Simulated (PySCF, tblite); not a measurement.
**C3H6BClO2: geometry, infrared bands and NMR shifts**

Wanted: the infrared bands and NMR shifts of C3H6BClO2 (`C=COB(Cl)OC`), by calculation.

Programs: tblite 0.8.0 and PySCF 2.14.0, with density-fitted response routines of our own. Each step states its level of theory. These are calculated values for one molecule in the gas phase, unless marked as measured. Atoms are numbered from 0 throughout.

**1. Starting geometry**

13 atoms, charge 0, multiplicity 1; geometry from: force field or distance geometry start.

Bonds of the start (Å): C0–C1 1.34, C1–O2 1.41, O2–B3 1.50, B3–Cl4 1.86, B3–O5 1.47, O5–C6 1.40, C0–H7 1.08, C0–H8 1.08, C1–H9 1.07, C6–H10 1.11, C6–H11 1.12, C6–H12 1.11.

**2. Optimising the geometry with GFN2-xTB**

Job settings and geometry (Å):

```
{"job": {"kind": "relax", "xc": "GFN2-xTB", "basis": "xTB"}, "charge": 0, "multiplicity": 1}
C      2.168700    -0.988800    -1.321400
C      1.251500    -0.232200    -0.712700
O      0.970900    -0.473200     0.643500
B     -0.051200     0.333300     1.380800
Cl    -0.313200    -0.006300     3.191900
O     -0.804200     1.410600     0.727500
C     -2.003700     0.887500     0.224400
H      2.399200    -0.805000    -2.358400
H      2.676900    -1.782000    -0.789000
H      0.752400     0.550600    -1.249600
H     -2.563500     1.700300    -0.276400
H     -2.659900     0.496100     1.048000
H     -1.828200     0.094800    -0.526200
```

Command:

```sh
OMP_NUM_THREADS=1 python probes_run.py task.json out
```

One launch serves the whole session: the jobs run in the order shown.

What it wrote:

```text
step      E/eV     max force
  0    -637.64447    3.566
  1    -638.03600    2.112
  2    -638.19387    2.968
  3    -638.31637    0.991
  4    -638.35014    0.771
  5    -638.40172    0.494
  6    -638.41524    0.370
  7    -638.43715    0.288
  8    -638.44190    0.281
  9    -638.45539    0.311
 10    -638.46288    0.295
 11    -638.47069    0.249
 12    -638.47802    0.244
 13    -638.48648    0.287
 14    -638.49456    0.324
 15    -638.50137    0.222
 16    -638.50696    0.201
 17    -638.51327    0.299
 18    -638.52276    0.370
 19    -638.53655    0.367
 20    -638.55235    0.371
 21    -638.56645    0.378
 22    -638.57757    0.561
 23    -638.59604    0.594
 24    -638.61428    0.417
 25    -638.64356    0.403
 26    -638.65226    0.389
 27    -638.67095    0.602
 28    -638.69329    0.476
 29    -638.71084    0.345
 30    -638.74544    0.442
 31    -638.76035    0.416
 32    -638.78547    0.367
 33    -638.80725    0.381
 34    -638.82804    0.330
 35    -638.83712    0.508
 36    -638.84733    0.264
 37    -638.86024    0.214
 38    -638.87175    0.242
 39    -638.87725    0.247
 40    -638.88012    0.171
 41    -638.88275    0.124
 42    -638.88619    0.169
 43    -638.89013    0.152
 44    -638.89380    0.140
 45    -638.89746    0.178
 46    -638.90244    0.222
 47    -638.90883    0.221
 48    -638.91431    0.214
 49    -638.91739    0.154
 50    -638.91919    0.090
 51    -638.92054    0.085
 52    -638.92141    0.067
 53    -638.92179    0.042
 54    -638.92200    0.038
 55    -638.92225    0.037
 56    -638.92269    0.050
 57    -638.92322    0.061
 58    -638.92372    0.060
 59    -638.92422    0.064
 60    -638.92490    0.072
 61    -638.92599    0.109
 62    -638.92741    0.112
 63    -638.92863    0.080
 64    -638.92940    0.069
 65    -638.93000    0.078
 66    -638.93068    0.079
 67    -638.93146    0.080
 68    -638.93218    0.058
 69    -638.93270    0.047
 70    -638.93304    0.045
 71    -638.93332    0.053
 72    -638.93356    0.041
 73    -638.93378    0.044
 74    -638.93405    0.047
 75    -638.93443    0.057
 76    -638.93502    0.085
 77    -638.93589    0.090
 78    -638.93702    0.112
 79    -638.93833    0.114
 80    -638.93969    0.118
 81    -638.94116    0.092
 82    -638.94231    0.133
 83    -638.94370    0.104
 84    -638.94516    0.092
 85    -638.94626    0.139
 86    -638.94807    0.096
 87    -638.94907    0.153
 88    -638.95032    0.119
 89    -638.95120    0.119
 90    -638.95250    0.086
 91    -638.95373    0.087
 92    -638.95388    0.161
 93    -638.95499    0.072
 94    -638.95534    0.073
 95    -638.95562    0.045
 96    -638.95569    0.033
 97    -638.95575    0.028
 98    -638.95584    0.015
 99    -638.95585    0.018
100    -638.95587    0.014
101    -638.95589    0.011
102    -638.95590    0.008
```

Step by step: (not every step is listed)

```
step  energy from step 0 (eV)  largest force (eV/Å)
   0                   0.0000                3.5661
   1                  -0.3915                2.1124
   2                  -0.5494                2.9678
   3                  -0.6719                0.9915
   4                  -0.7057                0.7708
   5                  -0.7572                0.4944
   6                  -0.7708                0.3703
   7                  -0.7927                0.2882
   8                  -0.7974                0.2810
  16                  -0.8625                0.2014
  24                  -0.9698                0.4165
  32                  -1.1410                0.3674
  40                  -1.2357                0.1711
  48                  -1.2698                0.2137
  56                  -1.2782                0.0495
  64                  -1.2849                0.0686
  72                  -1.2891                0.0406
  80                  -1.2952                0.1177
  88                  -1.3059                0.1195
  96                  -1.3112                0.0332
  97                  -1.3113                0.0284
  98                  -1.3114                0.0153
  99                  -1.3114                0.0176
 100                  -1.3114                0.0136
 101                  -1.3114                0.0110
 102                  -1.3114                0.0081
```

Close pairs (by a distance rule), those that changed most:

```
  bond  before (Å)  after (Å)  change (Å)
 O2–B3       1.496      1.346      -0.150
 B3–O5       1.468      1.338      -0.130
B3–Cl4       1.861      1.753      -0.108
 C1–O2       1.406      1.369      -0.037
C6–H11       1.123      1.091      -0.032
C6–H10       1.107      1.091      -0.016
 C0–C1       1.336      1.320      -0.015
C6–H12       1.106      1.091      -0.014
```

The final coordinates are the input of the step that follows.

**3. Infrared spectrum with GFN2-xTB**

Job settings and geometry (Å):

```
{"job": {"kind": "ir", "xc": "GFN2-xTB", "basis": "xTB"}, "charge": 0, "multiplicity": 1}
C      2.628442    -0.870254    -1.159445
C      1.442453    -0.404504    -0.813588
O      0.998769    -0.480319     0.478925
B     -0.192669    -0.022426     0.907482
Cl    -0.503066    -0.255739     2.616845
O     -1.068124     0.567904     0.085356
C     -2.336427     1.080830     0.439814
H      2.968020    -0.807656    -2.175525
H      3.281996    -1.321975    -0.435394
H      0.755564     0.057630    -1.510697
H     -2.375902     2.125018     0.126626
H     -2.505539     1.007798     1.515458
H     -3.097905     0.509524    -0.093585
```

What it wrote:

```text
mode    cm-1     km/mol
  1      59.2      0.00
  2      64.1      0.04
  3     115.0      0.64
  4     120.4      1.80
  5     179.7      1.07
  6     195.4      8.54
  7     329.1      2.71
  8     376.4      7.53
  9     458.2      3.32
 10     488.0     60.70
 11     650.6     17.11
 12     687.9      4.27
 13     848.4     17.76
 14     899.9     36.75
 15     973.8    165.31
 16    1005.3     24.98
 17    1110.5      5.20
 18    1130.9      1.51
 19    1137.6     20.66
 20    1194.2    366.31
 21    1280.2     87.84
 22    1314.8    675.08
 23    1365.4     35.49
 24    1406.5    112.90
 25    1459.0      2.99
 26    1461.4      5.54
 27    1694.9    110.89
 28    2978.7     13.74
 29    2979.9     19.61
 30    2986.6     19.01
 31    3052.3     27.69
 32    3131.8      1.72
 33    3172.0     19.05
```

The strongest bands and the atoms that carry them (share of the mass-weighted mode):

```
cm⁻¹  km/mol                               atoms
 488    60.7                             B3 82 %
 900    36.8  B3 33 %, H7 20 %, C0 14 %, O2 11 %
 974   165.3           B3 30 %, C6 22 %, O5 16 %
1194   366.3  O2 31 %, O5 20 %, C1 15 %, B3 13 %
1280    87.8                             H9 78 %
1315   675.1           B3 50 %, O5 16 %, O2 14 %
1406   112.9        H11 30 %, H10 25 %, H12 24 %
1695   110.9                    C1 50 %, C0 42 %
```

**4. Shielding tensors: PBE0/pcSseg-1**

The job, as its differences from that of step 3:

```diff
@@ -1,2 +1,2 @@
-{"job": {"kind": "ir", "xc": "GFN2-xTB", "basis": "xTB"}, "charge": 0, "multiplicity": 1}
+{"job": {"kind": "nmr", "xc": "PBE0", "basis": "pcSseg-1"}, "charge": 0, "multiplicity": 1}
 C      2.628442    -0.870254    -1.159445
```

Method: GIAO PBE0/pcSseg-1 NMR shielding, non-relativistic, gas phase.

What it wrote:

```text
coarse grid: 11864 points
cycle   1  E = -752.8349056407  dE =  1.029e+00  |g| = 7.387e-01  |ddm| = 3.127e+00
cycle   2  E = -752.7506471725  dE =  8.426e-02  |g| = 1.019e+00  |ddm| = 1.012e+00
cycle   3  E = -752.9341014294  dE = -1.835e-01  |g| = 8.114e-02  |ddm| = 6.091e-01
cycle   4  E = -752.9352741743  dE = -1.173e-03  |g| = 3.235e-02  |ddm| = 8.240e-02
cycle   5  E = -752.9354630412  dE = -1.889e-04  |g| = 1.136e-02  |ddm| = 2.861e-02
cycle   6  E = -752.9354877593  dE = -2.472e-05  |g| = 3.047e-03  |ddm| = 9.255e-03
cycle   7  E = -752.9354894196  dE = -1.660e-06  |g| = 7.621e-04  |ddm| = 2.170e-03
final grid: 111232 points
cycle   8  E = -752.9959278809  dE = -3.064e-05  |g| = 1.171e-02  |ddm| = 1.984e-02
cycle   9  E = -752.9959060021  dE =  2.188e-05  |g| = 1.628e-02  |ddm| = 1.398e-02
cycle  10  E = -752.9959521433  dE = -4.614e-05  |g| = 1.396e-03  |ddm| = 8.718e-03
cycle  11  E = -752.9959525693  dE = -4.260e-07  |g| = 3.504e-04  |ddm| = 1.293e-03
cycle  12  E = -752.9959525936  dE = -2.432e-08  |g| = 1.300e-04  |ddm| = 3.090e-04
cycle  13  E = -752.9959525976  dE = -3.974e-09  |g| = 2.882e-05  |ddm| = 1.049e-04
cycle  14  E = -752.9959525978  dE = -1.612e-10  |g| = 9.534e-06  |ddm| = 2.663e-05
converged SCF energy = -752.9959525978

GIAO shielding tensors (ppm)
atom      isotropic    diamagn.    paramagn.     s11        s22        s33       span
  0 C       83.636     253.827    -170.191    -21.822    108.979    163.750    185.572
  1 C       35.081     253.942    -218.861    -76.839     70.147    111.937    188.776
  2 O      146.943     394.443    -247.501     45.669    121.314    273.845    228.176
  3 B       79.045     198.627    -119.582     71.669     76.357     89.108     17.439
  4 Cl     899.298    1149.677    -250.379    744.546    963.015    990.335    245.789
  5 O      229.706     398.963    -169.257     72.177    281.820    335.123    262.946
  6 C      129.392     241.317    -111.925    101.997    103.161    183.019     81.022
  7 H       27.013      29.028      -2.015     24.947     25.890     30.203      5.256
  8 H       26.602      30.144      -3.542     23.757     24.985     31.065      7.308
  9 H       24.514      32.550      -8.036     20.466     23.052     30.023      9.558
 10 H       27.763      27.559       0.204     23.569     25.511     34.208     10.639
 11 H       27.173      28.089      -0.916     22.274     27.776     31.468      9.195
 12 H       27.776      27.685       0.091     23.669     25.391     34.266     10.597
```

Run time: 52 s. Hardware: 1 thread of Intel Xeon at 2.50GHz, shared host; peak memory 0.68 GiB.

Shifts follow as δ = σ(reference) − σ, with reference shieldings (ppm) from runs at the same level and on the same kind of geometry: 1H TMS 31.72, 13C TMS 186.9, 17O H2O 336.1, 11B BF3·OEt2 100.1, 35Cl HCl 950. The references are single molecules in the gas phase, so shifts against H2O, NH3, PH3, H3PO4 or CFCl3 are not on the usual liquid scales and can be off by tens of ppm. Atoms listed in one row are averaged.

```
        atoms                                                  environment  σ (ppm)  δ (ppm)  δ scaled to CDCl3
           C1                                 alkene carbon bearing oxygen     35.1    151.8              146.3
           C0                β carbon of an enol-ether or enamine type C=C     83.6    103.3               98.9
           C6                                    methyl carbon bonded to O    129.4     57.5               54.2
           H9                  hydrogen on an alkene carbon bearing oxygen    24.51     7.20               6.90
           H8  hydrogen on a β carbon of an enol-ether or enamine type C=C    26.60     5.11               4.93
           H7  hydrogen on a β carbon of an enol-ether or enamine type C=C    27.01     4.70               4.54
H10, H11, H12                      hydrogen on a methyl carbon bonded to O    27.57     4.15               4.01
           O2                                        oxygen bonded to C, B    146.9    189.1                  –
           O5                                        oxygen bonded to C, B    229.7    106.4                  –
           B3                                      boron bonded to Cl, 2 O     79.0     21.0                  –
          Cl4                                         chlorine bonded to B      899       50                  –
```

The scaled column applies a straight-line fit of computed shieldings to shifts measured in CDCl3, with any fitted terms for Cl, Br or S neighbours (root-mean-square error 0.16 ppm for H, 1.9 ppm for C).

Charges from the same density, by scheme (e):

```
atoms  Mulliken    IAO  Hirshfeld  ESP fit
   C0     -0.19  -0.36      -0.13    -0.64
   C1      0.07   0.06       0.03     0.29
   O2     -0.43  -0.36      -0.16    -0.42
   B3      0.61   0.45       0.25     0.61
  Cl4     -0.27  -0.12      -0.10    -0.22
   O5     -0.50  -0.40      -0.17    -0.30
   C6     -0.02  -0.20      -0.03    -0.22
```

Mayer bond orders: C0–C1 1.96, C1–O2 0.92, O2–B3 1.17, B3–Cl4 1.02, B3–O5 1.20, O5–C6 0.86.

**5. Outcome**

```
                                                              quantity                       value
                             strongest single infrared mode (GFN2-xTB)       1315 cm⁻¹, 675 km/mol
                                          zero-point energy (GFN2-xTB)               57.6 kcal/mol
                                13C shifts against TMS (PBE0/pcSseg-1)      151.8, 103.3, 57.5 ppm
1H shifts against TMS (PBE0/pcSseg-1, means over atoms taken as alike)  7.20, 5.11, 4.70, 4.15 ppm
                                17O shifts against H2O (PBE0/pcSseg-1)            189.1, 106.4 ppm
                           11B shifts against BF3·OEt2 (PBE0/pcSseg-1)                    21.0 ppm
                               35Cl shifts against HCl (PBE0/pcSseg-1)                      50 ppm
```

In words: Relaxing lowered the energy by 1.311 eV in 102 steps; the close pair that moved most is O2–B3, from 1.496 to 1.346 Å. No mode is imaginary among the 33: a minimum at this level. The strongest single mode, at 1315 cm⁻¹, has its largest shares on B3, O5 and O2 (the list is cut at 3 atoms). GFN2-xTB is a fitted tight-binding method: band positions and strengths are rough. Its intensities can rank the bands wrongly. The most deshielded carbon is C1 (alkene carbon bearing oxygen), at 151.8 ppm: an sp2 carbon further deshielded by the attached heteroatom. The most deshielded hydrogen is H9 (hydrogen on an alkene carbon bearing oxygen), at 7.20 ppm: attached to an sp2 carbon and in the plane of the double bond. At PBE0/pcSseg-1: The largest span, 263 ppm, is at O5, where the paramagnetic term is -169 ppm.
